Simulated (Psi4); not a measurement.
**AlBrCl (SMILES [Cl][Al][Br]): UPBE/cc-pVQZ (density fitting, sweep point 3)**

Aim: the vertical ionisation energy of AlBrCl at UPBE/cc-pVQZ (density fitting, sweep point 3), from 2 runs. 

The calculation is run with Psi4 1.11.

## (1) Starting point

AlBrCl: 3 atoms, total charge 0, spin state doublet. SMILES: `[Cl][Al][Br]`. The shape is that of a PBE0-D4/def2-TZVP optimisation.

Bond lengths: Cl1–Al2 2.102 Å, Al2–Br3 2.266 Å. Angles: Cl1–Al2–Br3 118.9°.

## (2) The energy at UPBE/cc-pVQZ (density fitting, sweep point 3)

Contents of albrcl.dat:

```
memory 1600 MB

molecule {
  0 2
  Cl     0.439900     1.761100     0.423900
  Al    -0.648100     0.131300    -0.337700
  Br     0.197100    -1.957200    -0.099400
  symmetry c1
}

set globals {
  basis cc-pVQZ
  reference uks
  puream true
  scf_type df
  dft_radial_points 99
  dft_spherical_points 590
  maxiter 150
}

e_tot, wfn = energy("pbe", return_wfn=True)
```

Started as:

```bash
psi4 albrcl.dat albrcl.out -n 1
```

albrcl.out (excerpt; [...] marks lines left out):

```text
[...]
  Running in c1 symmetry.
[...]
  Nuclear repulsion =  245.578057614561999
[...]
  Multiplicity = 2
[...]
  Nalpha       = 33
  Nbeta        = 32
[...]
    Number of basis functions: 186
[...]
   @DF-UKS iter   1: -3275.79949662485706   -1.12180e+00   9.03497e-03 DIIS/ADIIS
[...]
   @DF-UKS iter  10: -3276.26097196642240   -5.63296e-08   2.55415e-07 DIIS
[...]
   @S^2 Observed:                7.520181738E-01
[...]
    Orbital Energies [Eh]
    ---------------------
    Alpha Occupied:
       1A   -481.026229     2A   -100.701420     3A    -61.827666
       4A    -55.741103     5A    -55.739481     6A    -55.739175
       7A    -55.465037     8A     -9.185709     9A     -8.419437
      10A     -7.007388    11A     -7.003292    12A     -7.002598
      13A     -6.291776    14A     -6.286916    15A     -6.285975
      16A     -4.003379    17A     -2.609609    18A     -2.606188
      19A     -2.604193    20A     -2.495544    21A     -2.494278
      22A     -2.493617    23A     -2.489883    24A     -2.489848
      25A     -0.751608    26A     -0.713227    27A     -0.400705
      28A     -0.342030    29A     -0.310627    30A     -0.309901
      31A     -0.284846    32A     -0.279028    33A     -0.206450
[...]
  @DF-UKS Final Energy: -3276.26097196642240
   => Energetics <=
    Nuclear Repulsion Energy =            245.5780576145619989
    One-Electron Energy =               -5044.2983166485901165
    Two-Electron Energy =                1659.9482470906282288
    DFT Exchange-Correlation Energy =    -137.4889600230220310
    Empirical Dispersion Energy =           0.0000000000000000
    VV10 Nonlocal Energy =                  0.0000000000000000
    Total Energy =                      -3276.2609719664224031
[...]
 Multipole Moments:
 ------------------------------------------------------------------------------------
     Multipole            Electronic (a.u.)      Nuclear  (a.u.)        Total (a.u.)
 ------------------------------------------------------------------------------------
 L = 1.  Multiply by 2.5417464519 to convert [e a0] to [Debye]
 Dipole X            :         -0.3771212           -0.1342172           -0.5113385
 Dipole Y            :         -8.2419119            8.2814598            0.0395480
 Dipole Z            :          0.0000000           -0.0000000            0.0000000
 Magnitude           :                                                    0.5128655
[...]
```

Run time: 22 s. Hardware: 1 thread of Intel Xeon Platinum 8488C (Sapphire Rapids), shared host; peak memory 1.4 GiB.

## (3) The singlet cation, same level

Contents of albrcl.inp:

```
memory 1.6 GB

molecule m {
  1 1
  Cl     0.439900     1.761100     0.423900
  Al    -0.648100     0.131300    -0.337700
  Br     0.197100    -1.957200    -0.099400
  symmetry c1
}

set {
  puream true
  scf_type df
  dft_radial_points 99
  dft_spherical_points 590
}

energy_value, wavefunction = energy("pbe/cc-pVQZ", return_wfn=True)
```

Started as:

```bash
psi4 albrcl.inp albrcl.out -n 1
```

albrcl.out (excerpt; [...] marks lines left out):

```text
[...]
  Running in c1 symmetry.
[...]
  Nuclear repulsion =  245.578057614561999
[...]
  Multiplicity = 1
[...]
  Nalpha       = 32
  Nbeta        = 32
[...]
    Number of basis functions: 186
[...]
   @DF-RKS iter   1: -3275.51658303107433   -8.38887e-01   8.86100e-03 DIIS/ADIIS
[...]
   @DF-RKS iter  10: -3275.94683086941268   -2.97615e-07   6.08783e-07 DIIS
[...]
    Orbital Energies [Eh]
    ---------------------
    Doubly Occupied:
       1A   -481.252401     2A   -100.926726     3A    -62.052668
       4A    -55.967286     5A    -55.964003     6A    -55.963799
       7A    -55.747746     8A     -9.408135     9A     -8.643440
      10A     -7.231914    11A     -7.224791    12A     -7.224362
      13A     -6.518997    14A     -6.509024    15A     -6.508474
      16A     -4.280766    17A     -2.886468    18A     -2.885398
      19A     -2.879250    20A     -2.721521    21A     -2.719004
      22A     -2.718673    23A     -2.711281    24A     -2.711266
      25A     -0.962687    26A     -0.926205    27A     -0.615868
      28A     -0.555131    29A     -0.514884    30A     -0.514149
      31A     -0.488221    32A     -0.482981
[...]
  @DF-RKS Final Energy: -3275.94683086941268
   => Energetics <=
    Nuclear Repulsion Energy =            245.5780576145619989
    One-Electron Energy =               -5029.3879571061806928
    Two-Electron Energy =                1645.0565915444003622
    DFT Exchange-Correlation Energy =    -137.1935229221940062
    Empirical Dispersion Energy =           0.0000000000000000
    VV10 Nonlocal Energy =                  0.0000000000000000
    Total Energy =                      -3275.9468308694126790
[...]
 Multipole Moments:
 ------------------------------------------------------------------------------------
     Multipole            Electronic (a.u.)      Nuclear  (a.u.)        Total (a.u.)
 ------------------------------------------------------------------------------------
 L = 1.  Multiply by 2.5417464519 to convert [e a0] to [Debye]
 Dipole X            :         -1.5309193           -0.1342172           -1.6651366
 Dipole Y            :         -7.1715312            8.2814598            1.1099286
 Dipole Z            :         -0.0000000           -0.0000000           -0.0000000
 Magnitude           :                                                    2.0011550
[...]
```

Run time: 16 s. Hardware: 1 thread of Intel Xeon Platinum 8488C (Sapphire Rapids), shared host; peak memory 1.4 GiB.

## (4) Results

Level: UPBE/cc-pVQZ (density fitting, sweep point 3).

| quantity | value |
| --- | --- |
| doublet AlBrCl: total energy | -3276.26097 Eh |
| doublet AlBrCl: dipole moment | 1.30 D |
| doublet AlBrCl: HOMO energy (highest over α and β) | -5.62 eV |
| doublet AlBrCl: LUMO energy (lowest over α and β) | -4.16 eV |
| doublet AlBrCl: ⟨S²⟩ | 0.752 |
| singlet cation: total energy | -3275.94683 Eh |
| singlet cation: HOMO energy | -13.14 eV |
| singlet cation: LUMO energy | -11.28 eV |
| singlet cation: HOMO–LUMO gap | 1.86 eV |
| vertical ionisation energy (to the singlet cation) | 8.548 eV |

**Reading.** The vertical ionisation energy comes to 8.55 eV (825 kJ/mol). Only the singlet of the ionised species was computed; a triplet could lie lower.
